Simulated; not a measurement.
**Al15BN16 (wurtzite Al15BN16): relaxing cell and atoms and relaxing the atoms**

The task, for Al15BN16 (wurtzite Al15BN16): 5 runs in a chain (relaxing cell and atoms and relaxing the atoms).

Computed with an electronic-structure code (DFT PBE, scalar-relativistic, plane waves, PAW, unless a step's input says otherwise).

## (1) The starting structure

It takes space group P3m1 (No. 156, trigonal). Conventional cell: a = 6.180 Å, b = 6.180 Å, c = 9.900 Å, α = 90.00°, β = 90.00°, γ = 120.00°. Around Al (site symmetry m) lie 4 N at 1.88 to 1.89 Å. Al (site symmetry 3m) is surrounded by 4 N at 1.88 to 1.89 Å. B (site symmetry 3m) is surrounded by 4 N at 1.88 to 1.89 Å. Only part of the 16 independent sites is listed.

Coordinates:

```
Al B N
1.0
     6.18000    0.00000    0.00000
    -3.09000    5.35204    0.00000
     0.00000    0.00000    9.90000
Al B N
15 1 16
Cartesian
  1.5450 0.8920 2.4750
  0.0000 1.7840 4.9500
  1.5450 0.8920 7.4250
  -1.5450 4.4600 0.0000
  0.0000 3.5680 2.4750
  -1.5450 4.4600 4.9500
  0.0000 3.5680 7.4250
  3.0900 1.7840 0.0000
  4.6350 0.8920 2.4750
  3.0900 1.7840 4.9500
  4.6350 0.8920 7.4250
  1.5450 4.4600 0.0000
  3.0900 3.5680 2.4750
  1.5450 4.4600 4.9500
  3.0900 3.5680 7.4250
  0.0000 1.7840 0.0000
  0.0000 1.7840 1.8909
  1.5450 0.8920 4.3659
  0.0000 1.7840 6.8409
  1.5450 0.8920 9.3159
  -1.5450 4.4600 1.8909
  0.0000 3.5680 4.3659
  -1.5450 4.4600 6.8409
  0.0000 3.5680 9.3159
  3.0900 1.7840 1.8909
  4.6350 0.8920 4.3659
  3.0900 1.7840 6.8409
  4.6350 0.8920 9.3159
  1.5450 4.4600 1.8909
  3.0900 3.5680 4.3659
  1.5450 4.4600 6.8409
  3.0900 3.5680 9.3159
```

## (2) Relaxing cell and atoms: Al15BN16 (wurtzite Al15BN16), no spin

File input.yaml:

```yaml
crystal:
  lattice:
    - [6.18, 0.0, 0.0]
    - [-3.09, 5.3520369954, 0.0]
    - [0.0, 0.0, 9.9]
  atoms:
    - { symbol: Al, position: [0.3333333333, 0.1666666667, 0.25] }
    - { symbol: Al, position: [0.1666666667, 0.3333333333, 0.5] }
    - { symbol: Al, position: [0.3333333333, 0.1666666667, 0.75] }
    - { symbol: Al, position: [0.1666666667, 0.8333333333, 0.0] }
    - { symbol: Al, position: [0.3333333333, 0.6666666667, 0.25] }
    - { symbol: Al, position: [0.1666666667, 0.8333333333, 0.5] }
    - { symbol: Al, position: [0.3333333333, 0.6666666667, 0.75] }
    - { symbol: Al, position: [0.6666666667, 0.3333333333, 0.0] }
    - { symbol: Al, position: [0.8333333333, 0.1666666667, 0.25] }
    - { symbol: Al, position: [0.6666666667, 0.3333333333, 0.5] }
    - { symbol: Al, position: [0.8333333333, 0.1666666667, 0.75] }
    - { symbol: Al, position: [0.6666666667, 0.8333333333, 0.0] }
    - { symbol: Al, position: [0.8333333333, 0.6666666667, 0.25] }
    - { symbol: Al, position: [0.6666666667, 0.8333333333, 0.5] }
    - { symbol: Al, position: [0.8333333333, 0.6666666667, 0.75] }
    - { symbol: B, position: [0.1666666667, 0.3333333333, 0.0] }
    - { symbol: "N", position: [0.1666666667, 0.3333333333, 0.191] }
    - { symbol: "N", position: [0.3333333333, 0.1666666667, 0.441] }
    - { symbol: "N", position: [0.1666666667, 0.3333333333, 0.691] }
    - { symbol: "N", position: [0.3333333333, 0.1666666667, 0.941] }
    - { symbol: "N", position: [0.1666666667, 0.8333333333, 0.191] }
    - { symbol: "N", position: [0.3333333333, 0.6666666667, 0.441] }
    - { symbol: "N", position: [0.1666666667, 0.8333333333, 0.691] }
    - { symbol: "N", position: [0.3333333333, 0.6666666667, 0.941] }
    - { symbol: "N", position: [0.6666666667, 0.3333333333, 0.191] }
    - { symbol: "N", position: [0.8333333333, 0.1666666667, 0.441] }
    - { symbol: "N", position: [0.6666666667, 0.3333333333, 0.691] }
    - { symbol: "N", position: [0.8333333333, 0.1666666667, 0.941] }
    - { symbol: "N", position: [0.6666666667, 0.8333333333, 0.191] }
    - { symbol: "N", position: [0.8333333333, 0.6666666667, 0.441] }
    - { symbol: "N", position: [0.6666666667, 0.8333333333, 0.691] }
    - { symbol: "N", position: [0.8333333333, 0.6666666667, 0.941] }
scf:
  occupations: { method: fixed }
output:
  forces: true
  stress: true
  eigenvalues: true
hamiltonian:
  xc: pbe
kpoints:
  mp_grid: { grid: [4, 4, 3] }
relax:
  f_tol: 0.01
  max_steps: 60
  cell: { stress_tol: 0.05 }
```

Command:

```console
> dft run input.yaml --threads 8 --pin off --max-ram 20480MiB --backend cpu --events-out ev --progress --plain --runs-dir out
```

The log of the run:

```text
Warning: RAYON_NUM_THREADS=8 ignored (pool sized by the plan → 8); use --threads N
Engine: dft, x86_64-unknown-linux-gnu
Pseudopotentials: kind: paw
Pseudopotential: Al, paw, valence charge 3, recommended cutoff 420 eV (normal), Al.paw
Pseudopotential: B, paw, valence charge 3, recommended cutoff 420 eV (normal), B.paw
Pseudopotential: N, paw, valence charge 5, recommended cutoff 420 eV (normal), N.paw
Functional definition: PBE
  parameter kappa = 0.804
  parameter beta = 0.06672455060314922
  exchange = pbe_x(kappa = kappa, mu = beta*pi^2/3)
  correlation = pbe_c(beta = beta)
Crystal: 32 atoms, lattice volume = 327.448 Å³
Basis set: ecut = 420 eV, 6411 PW (Γ), exchange–correlation on 90×90×144 points (8 copies of the dense FFT grid, shifted against one another)
Bands: 96, of which v1, the nominal top of the filled ones, is band 64 counted from 1 (63 counted from 0)
Symmetry: 6 space group operations
Space group: P3m1 (ITA 156), of the structure as read, at distance tolerance 6.9e-5 Å
k-points: 9 of 48 (time reversal used)
Non-local potential: Al, projectors of the file, l = 0: 2, l = 1: 2, l = 2: 1
Non-local potential: B, projectors of the file, l = 0: 2, l = 1: 2, l = 2: 1
Non-local potential: N, projectors of the file, l = 0: 2, l = 1: 2, l = 2: 1
PAW form: soft (Blöchl's): semilocal exchange-correlation on the pseudo side does not see the compensation charge
PAW one-centre angular grid: Al, 110 points (default); XC on 64 Gauss nodes
PAW one-centre angular grid: B, 110 points (default); XC on 64 Gauss nodes
PAW one-centre angular grid: N, 110 points (default); XC on 64 Gauss nodes
Initial density: superposition of atomic densities (neutral atoms: chi_scale 0, normalization atom), corrected by the library's trained network
Initial wavefunctions: pseudopotential atomic-orbital guess
Functional: x = pbe(κ = 0.804, μ = 0.2195149727645171), c = pbe(β = 0.06672455060314922)
SCF iter   1: F=—  HF=-14402.744668 eV  |F-HF|=—  |Δ(HF+E_count)|=         —  Δρ=1.33e-3  dr2=1.18e-2  ethr=1.77e-3  ⟨swp⟩=4.4  Hψ=3187  notcnv=0  defer=261
preconditioner: auto → Resta (q_TF=auto, 2.333 Å⁻¹)  ε∞=4.1  [insulator: Δε(μ)=3.728 eV  Ē_g=13.150 eV  n_scr=66 (ndim 8)  ℏωp=23.2 eV  f_vac=0.000  ε∞_Penn≈4.1]
SCF iter   2: F=—  HF=-14402.742639 eV  |F-HF|=—  |Δ(HF+E_count)|=   2.03e-3  Δρ=6.71e-4  dr2=2.00e-3  ethr=9.24e-6  ⟨swp⟩=2.1  Hψ=1444  notcnv=0  defer=270
SCF iter   3: F=—  HF=-14402.742983 eV  |F-HF|=—  |Δ(HF+E_count)|=   3.44e-4  Δρ=2.37e-4  dr2=2.59e-4  ethr=1.56e-6  ⟨swp⟩=2.0  Hψ=1091  notcnv=0  defer=270
SCF iter   4: F=—  HF=-14402.742997 eV  |F-HF|=—  |Δ(HF+E_count)|=   1.39e-5  Δρ=9.46e-5  dr2=2.96e-5  ethr=2.02e-7  ⟨swp⟩=2.0  Hψ=1081  notcnv=0  defer=244
SCF iter   5: F=—  HF=-14402.741456 eV  |F-HF|=—  |Δ(HF+E_count)|=   1.54e-3  Δρ=2.87e-5  dr2=2.34e-6  ethr=2.31e-8  ⟨swp⟩=2.0  Hψ=1289  notcnv=0  defer=229
SCF iter   6: F=—  HF=-14402.741457 eV  |F-HF|=—  |Δ(HF+E_count)|=   4.92e-7  Δρ=1.06e-5  dr2=3.18e-7  ethr=1.83e-9  ⟨swp⟩=2.0  Hψ=1158  notcnv=0  defer=229
SCF iter   7: F=-14402.741457 eV  HF=-14402.741457 eV  |F-HF|=1.85e-9  |Δ(HF+E_count)|=   1.32e-8  Δρ=3.38e-6  dr2=2.97e-8  ethr=7.81e-11  ⟨swp⟩=16.3  Hψ=5520  notcnv=0
SCF 1 converged in 7 iterations: F = -14402.741457 eV  dr2 = 2.97e-8
relax step   1: F+E_penalty+E_count = -14402.74145673 eV  Δ(F+E_penalty+E_count) = +0.000e0 eV  max|allowed force component| = 2.794e0 eV/Å  Δτ_max = 0.0000 Å  P = +3.544 GPa  Ω = 327.448 Å³  (7 SCF iters, dr2 threshold 1.00e-7 eV, accepted)
[... from here on, the SCF cycles and remarks between the steps are left out ...]
relax step   2: F+E_penalty+E_count = -14403.70882695 eV  Δ(F+E_penalty+E_count) = -9.674e-1 eV  max|allowed force component| = 1.725e0 eV/Å  Δτ_max = 0.1259 Å  P = +1.803 GPa  Ω = 328.315 Å³  energy of the carried Pulay correction = -2.723e-3 eV  (7 SCF iters, dr2 threshold 3.20e-6 eV, accepted)
relax step   3: F+E_penalty+E_count = -14403.81351338 eV  Δ(F+E_penalty+E_count) = -1.047e-1 eV  max|allowed force component| = 3.013e0 eV/Å  Δτ_max = 0.1557 Å  P = +1.137 GPa  Ω = 329.207 Å³  energy of the carried Pulay correction = -5.519e-3 eV  (7 SCF iters, dr2 threshold 3.20e-6 eV, accepted)
relax step   4: F+E_penalty+E_count = -14404.04345513 eV  Δ(F+E_penalty+E_count) = -2.299e-1 eV  max|allowed force component| = 5.664e-1 eV/Å  Δτ_max = 0.1097 Å  P = -0.292 GPa  Ω = 331.095 Å³  energy of the carried Pulay correction = -1.141e-2 eV  (7 SCF iters, dr2 threshold 3.20e-6 eV, accepted)
relax step   5: F+E_penalty+E_count = -14404.06248855 eV  Δ(F+E_penalty+E_count) = -1.903e-2 eV  max|allowed force component| = 2.010e-1 eV/Å  Δτ_max = 0.0257 Å  P = -0.018 GPa  Ω = 330.533 Å³  energy of the carried Pulay correction = -9.658e-3 eV  (6 SCF iters, dr2 threshold 3.20e-6 eV, accepted)
relax step   6: F+E_penalty+E_count = -14404.06622895 eV  Δ(F+E_penalty+E_count) = -3.740e-3 eV  max|allowed force component| = 2.824e-2 eV/Å  Δτ_max = 0.0059 Å  P = +0.015 GPa  Ω = 330.524 Å³  energy of the carried Pulay correction = -9.630e-3 eV  (5 SCF iters, dr2 threshold 2.53e-6 eV, accepted)
relax step   7: F+E_penalty+E_count = -14404.06620845 eV  Δ(F+E_penalty+E_count) = +2.050e-5 eV  max|allowed force component| = 1.160e-2 eV/Å  Δτ_max = 0.0022 Å  P = -0.003 GPa  Ω = 330.553 Å³  energy of the carried Pulay correction = -9.720e-3 eV  (5 SCF iters, dr2 threshold 4.98e-8 eV, accepted)
relax step   8: F+E_penalty+E_count = -14404.06622967 eV  Δ(F+E_penalty+E_count) = -2.122e-5 eV  max|allowed force component| = 6.509e-4 eV/Å  Δτ_max = 0.0007 Å  P = +0.000 GPa  Ω = 330.549 Å³  energy of the carried Pulay correction = -9.707e-3 eV  (4 SCF iters, dr2 threshold 8.40e-9 eV, accepted)
relax step   9: F+E_penalty+E_count = -14404.07693707 eV  Δ(F+E_penalty+E_count) = -1.071e-2 eV  max|allowed force component| = 7.396e-4 eV/Å  Δτ_max = 0.0000 Å  P = +0.061 GPa  Ω = 330.549 Å³  stress off target by 6.31e-2 GPa  SCF on the basis re-selected at this cell (its energy is not comparable with the rows above)  (5 SCF iters)
relax step  10: F+E_penalty+E_count = -14404.07671566 eV  Δ(F+E_penalty+E_count) = +2.214e-4 eV  max|allowed force component| = 9.334e-4 eV/Å  Δτ_max = 0.0001 Å  P = +0.015 GPa  Ω = 330.625 Å³  energy of the carried Pulay correction = -2.393e-4 eV  (5 SCF iters, dr2 threshold 9.95e-9 eV, accepted)
relax step  11: F+E_penalty+E_count = -14404.07678279 eV  Δ(F+E_penalty+E_count) = -6.713e-5 eV  max|allowed force component| = 9.270e-4 eV/Å  Δτ_max = 0.0000 Å  P = +0.015 GPa  Ω = 330.625 Å³  stress off target by 1.66e-2 GPa  SCF on the basis re-selected at this cell (its energy is not comparable with the rows above)  (5 SCF iters)
basis re-selected at this cell: Δ(F+E_penalty+E_count) = -6.713e-5 eV, ΔP = +0.000 GPa vs the last step (what re-selecting the basis moved, of the pressure what is left beyond the Pulay correction that the steps carried, after the strain that the cell walked since its last selection, with what the two solves' SCF thresholds leave and, on support functions, any second-order correction that the steps lacked; it is no measure of the basis error at this ecutwfc). This SCF's stress stands 1.66e-2 GPa from its target on what of the cell is left free (relax.cell.stress_tol is 5.00e-2 GPa) and its largest allowed force component is 9.27e-4 eV/Å (relax.f_tol is 1.00e-2 eV/Å): within both
SCF converged after 5 iterations
Free energy (F): -14404.076783 eV
Harris-Foulkes:  -14404.076783 eV  (|F-HF|=3.64e-12)
Internal energy: -14404.076783 eV  (E = F + TS)
E sigma→0 (E₀):  -14404.076783 eV
Fermi energy:    7.133239 eV
--- Per-component energies (eV) ---
  E_band       = 231.204527
  E_kinetic    = 2559.769612
  E_local      = -3624.625963  (includes V_loc(G=0)·N_el)
  E_nonlocal   = 885.973085
  E_hartree    = 1254.575944
  E_xc         = -1616.451362
  E_vxc        = -1729.727011  (∫ρ·V_xc dr)
  E_paw        = -9131.943398  (= ΣΔE_a)
  E_vpaw       = -369.338724  (= ΣTr[D̂ρ^β])
  E_aug_tail   = 0.001546  (compensation charges beyond the density's cutoff)
  E_ewald      = -4731.376246
  E_smearing   = -0.000000  (= −TS)
  E_closure    = 0.000000  (closes the sum)
  Σ components = -14404.076783   (vs F -14404.076783, Δ=0.00e0)
--- Forces (eV/Å), atoms counted from 1 ---
  atom   1  Al    -0.00038318     0.00022123    -0.00023973
  atom   2  Al     0.00000000     0.00000000     0.00053391
  atom   3  Al    -0.00033779     0.00019502     0.00092103
  atom   4  Al     0.00035664     0.00020590     0.00025244
  atom   5  Al    -0.00000000    -0.00044246    -0.00023973
  atom   6  Al    -0.00013948    -0.00008053     0.00016219
  atom   7  Al    -0.00000000    -0.00039005     0.00092103
  atom   8  Al     0.00000000    -0.00041181     0.00025244
  atom   9  Al     0.00038318     0.00022123    -0.00023973
  atom  10  Al     0.00000000     0.00016106     0.00016219
  atom  11  Al     0.00033779     0.00019502     0.00092103
  atom  12  Al    -0.00035664     0.00020590     0.00025244
  atom  13  Al    -0.00000000    -0.00000000     0.00016341
  atom  14  Al     0.00013948    -0.00008053     0.00016219
  atom  15  Al    -0.00000000    -0.00000000     0.00030953
  atom  16  B      0.00000000     0.00000000    -0.00059267
  atom  17  N      0.00000000     0.00000000    -0.00056758
  atom  18  N     -0.00004456     0.00002573    -0.00042173
  atom  19  N      0.00000000     0.00000000    -0.00047094
  atom  20  N     -0.00029061     0.00016779    -0.00017984
  atom  21  N      0.00004570     0.00002639    -0.00020066
  atom  22  N     -0.00000000    -0.00005145    -0.00042173
  atom  23  N     -0.00001798    -0.00001038    -0.00009227
  atom  24  N     -0.00000000    -0.00033557    -0.00017984
  atom  25  N      0.00000000    -0.00005277    -0.00020066
  atom  26  N      0.00004456     0.00002573    -0.00042173
  atom  27  N      0.00000000     0.00002076    -0.00009227
  atom  28  N      0.00029061     0.00016779    -0.00017984
  atom  29  N     -0.00004570     0.00002639    -0.00020066
  atom  30  N     -0.00000000    -0.00000000    -0.00011934
  atom  31  N      0.00001798    -0.00001038    -0.00009227
  atom  32  N     -0.00000000    -0.00000000    -0.00005167
  max |Σ_I F_I| component: 1.91e-4 eV/Å
--- Stress (GPa, compression-positive) ---
        0.014398       0.000000       0.000000
        0.000000       0.014398      -0.000000
        0.000000      -0.000000       0.016555
  P = ⅓ Tr σ = 0.0151 GPa (0.151 kbar)
--- Band table (eV; the first three rows and the last of 9) ---
  k-point 0: bands = ["-8.2090", "-7.3666", "-7.2043", "-6.3559", "-6.0966", "-6.0966", "-5.9801", "-5.8956", "-5.7679", "-5.7659", "-5.7659", "-5.6829", "-5.6829", "-5.4459", "-5.4228", "-5.4228", "0.5448", "1.1012", "1.4167", "1.4167", "1.4901", "1.5408", "1.5408", "1.5927", "1.6729", "1.6729", "2.7307", "2.9449", "2.9449", "3.1417", "3.7554", "3.7798", "3.7798", "3.8513", "4.5792", "4.5792", "5.0817", "5.0904", "5.2628", "5.2628", "5.4672", "5.5124", "5.5124", "5.6040", "5.6776", "5.6776", "5.7206", "5.7394", "5.7394", "5.8649", "5.9319", "5.9319", "6.2802", "6.2802", "6.3999", "6.3999", "6.5693", "6.6000", "6.6000", "6.6464", "6.6464", "6.9907", "6.9907", "7.1332", "10.8599", "11.5653", "12.2670", "12.3632", "12.3632", "12.5527", "12.5527", "12.6974", "12.8798", "12.9898", "12.9898", "13.1193", "13.1193", "13.5129", "13.7276", "13.8142", "15.1382", "15.1382", "15.1524", "15.9058", "16.1659", "16.3108", "16.3108", "16.4787", "16.4787", "16.7260", "16.7260", "17.0303", "17.3171", "17.7412", "17.7675", "17.7675"]
[... 3 lines left out ...]
--- Relaxed structure (9 steps of the walk, 9 accepted, 2 SCFs on fresh bases) ---
  F+E_penalty+E_count = -14404.07678279 eV   max|allowed force component| = 9.270e-4 eV/Å   (the final SCF, on the basis selected at the relaxed cell)
  cell:  # Å, volume = 330.6246 Å³
    - [6.2003570418082035, 1.84194542708881e-33, 5.050514405287547e-18]
    - [-3.1001785209041017, 5.369666710739638, -2.525257202643773e-18]
    - [8.090629872538815e-18, 3.7066686681637836e-33, 9.930499866855182]
  atoms:
    - { symbol: Al, position: [0.3318786059357445, 0.1681213940642556, 0.24363416339682595] }
    - { symbol: Al, position: [0.1666666666666667, 0.3333333333333334, 0.49914985791888733] }
    - { symbol: Al, position: [0.3299990213451314, 0.1700009786548686, 0.7550289117653531] }
    - { symbol: Al, position: [0.16218079945718633, 0.8310903997285933, 0.0007873152275131035] }
    - { symbol: Al, position: [0.3318786059357444, 0.6637572118714888, 0.24363416339682595] }
    - { symbol: Al, position: [0.169016793188236, 0.834508396594118, 0.49984914444724243] }
    - { symbol: Al, position: [0.3299990213451315, 0.659998042690263, 0.7550289117653531] }
    - { symbol: Al, position: [0.6689096002714069, 0.33781920054281384, 0.000787315227513104] }
    - { symbol: Al, position: [0.8362427881285109, 0.1681213940642556, 0.24363416339682595] }
    - { symbol: Al, position: [0.6654916034058821, 0.33098320681176413, 0.49984914444724243] }
    - { symbol: Al, position: [0.8400019573097371, 0.1700009786548686, 0.7550289117653531] }
    - { symbol: Al, position: [0.668909600271407, 0.8310903997285933, 0.0007873152275131041] }
    - { symbol: Al, position: [0.8333333333333334, 0.6666666666666667, 0.25195575570026857] }
    - { symbol: Al, position: [0.665491603405882, 0.834508396594118, 0.49984914444724243] }
    - { symbol: Al, position: [0.8333333333333334, 0.6666666666666667, 0.7494161771195461] }
    - { symbol: B, position: [0.1666666666666667, 0.3333333333333334, 0.006337858456921201] }
    - { symbol: N, position: [0.1666666666666667, 0.3333333333333334, 0.1692163498720791] }
    - { symbol: N, position: [0.3323314752986717, 0.1676685247013284, 0.43679652397420987] }
    - { symbol: N, position: [0.1666666666666667, 0.3333333333333334, 0.6884300469777311] }
    - { symbol: N, position: [0.31763332078691586, 0.18236667921308425, 0.9489149167376519] }
    - { symbol: N, position: [0.16486636619320139, 0.8324331830966006, 0.1907056726054867] }
    - { symbol: N, position: [0.3323314752986717, 0.6646629505973434, 0.43679652397420987] }
    - { symbol: N, position: [0.17017555029860545, 0.8350877751493028, 0.693745675044428] }
    - { symbol: N, position: [0.31763332078691586, 0.6352666415738317, 0.9489149167376519] }
    - { symbol: N, position: [0.6675668169033994, 0.33513363380679867, 0.1907056726054867] }
    - { symbol: N, position: [0.8353370494026565, 0.1676685247013284, 0.43679652397420987] }
    - { symbol: N, position: [0.6649122248506973, 0.32982444970139463, 0.693745675044428] }
    - { symbol: N, position: [0.8647333584261684, 0.18236667921308425, 0.9489149167376519] }
    - { symbol: N, position: [0.6675668169033993, 0.8324331830966006, 0.1907056726054867] }
    - { symbol: N, position: [0.8333333333333334, 0.6666666666666667, 0.4436341907068099] }
    - { symbol: N, position: [0.6649122248506973, 0.8350877751493028, 0.693745675044428] }
    - { symbol: N, position: [0.8333333333333334, 0.6666666666666667, 0.9394727936516233] }
```

It took 16 s on 8 threads of AMD EPYC 9R45 (Zen 5), shared host; peak memory 1.4 GiB.

Relaxation path:

| step | E - E(step 1) (eV/cell) | largest force component (eV/Å) | pressure (GPa) | volume (Å³) |
| --- | --- | --- | --- | --- |
| 1 | 0.0000 | 2.7937 | 3.54 | 327.45 |
| 2 | -0.9674 | 1.7255 | 1.80 | 328.31 |
| 3 | -1.0721 | 3.0128 | 1.14 | 329.21 |
| 4 | -1.3020 | 0.5664 | -0.29 | 331.10 |
| 5 | -1.3210 | 0.2010 | -0.02 | 330.53 |
| 6 | -1.3248 | 0.0282 | 0.01 | 330.52 |
| 7 | -1.3248 | 0.0116 | 0.00 | 330.55 |
| 8 | -1.3248 | 0.0007 | 0.00 | 330.55 |
| 9 | -1.3355 | 0.0007 | 0.06 | 330.55 |
| 10 | -1.3353 | 0.0009 | 0.01 | 330.62 |
| 11 | -1.3353 | 0.0009 | 0.02 | 330.62 |

Step 1 is the start. Steps 9, 11 each repeat the geometry before them on a plane-wave basis chosen anew, so the energy can jump there without any move.

|  | before | after | change |
| --- | --- | --- | --- |
| a (Å) | 6.180 | 6.200 | +0.3 % |
| b (Å) | 6.180 | 6.200 | +0.3 % |
| c (Å) | 9.900 | 9.930 | +0.3 % |
| volume (Å³/atom) | 10.23 | 10.33 | +1.0 % |
| shortest distance (Å) | 1.877 | 1.617 | -13.8 % |
| space group (0.01 Å) | P3m1 | P3m1 | same |

Forces and stress were held to the start's 6 operations: a distortion of lower symmetry was not tested.

(Part 1 of 2 ends here.)
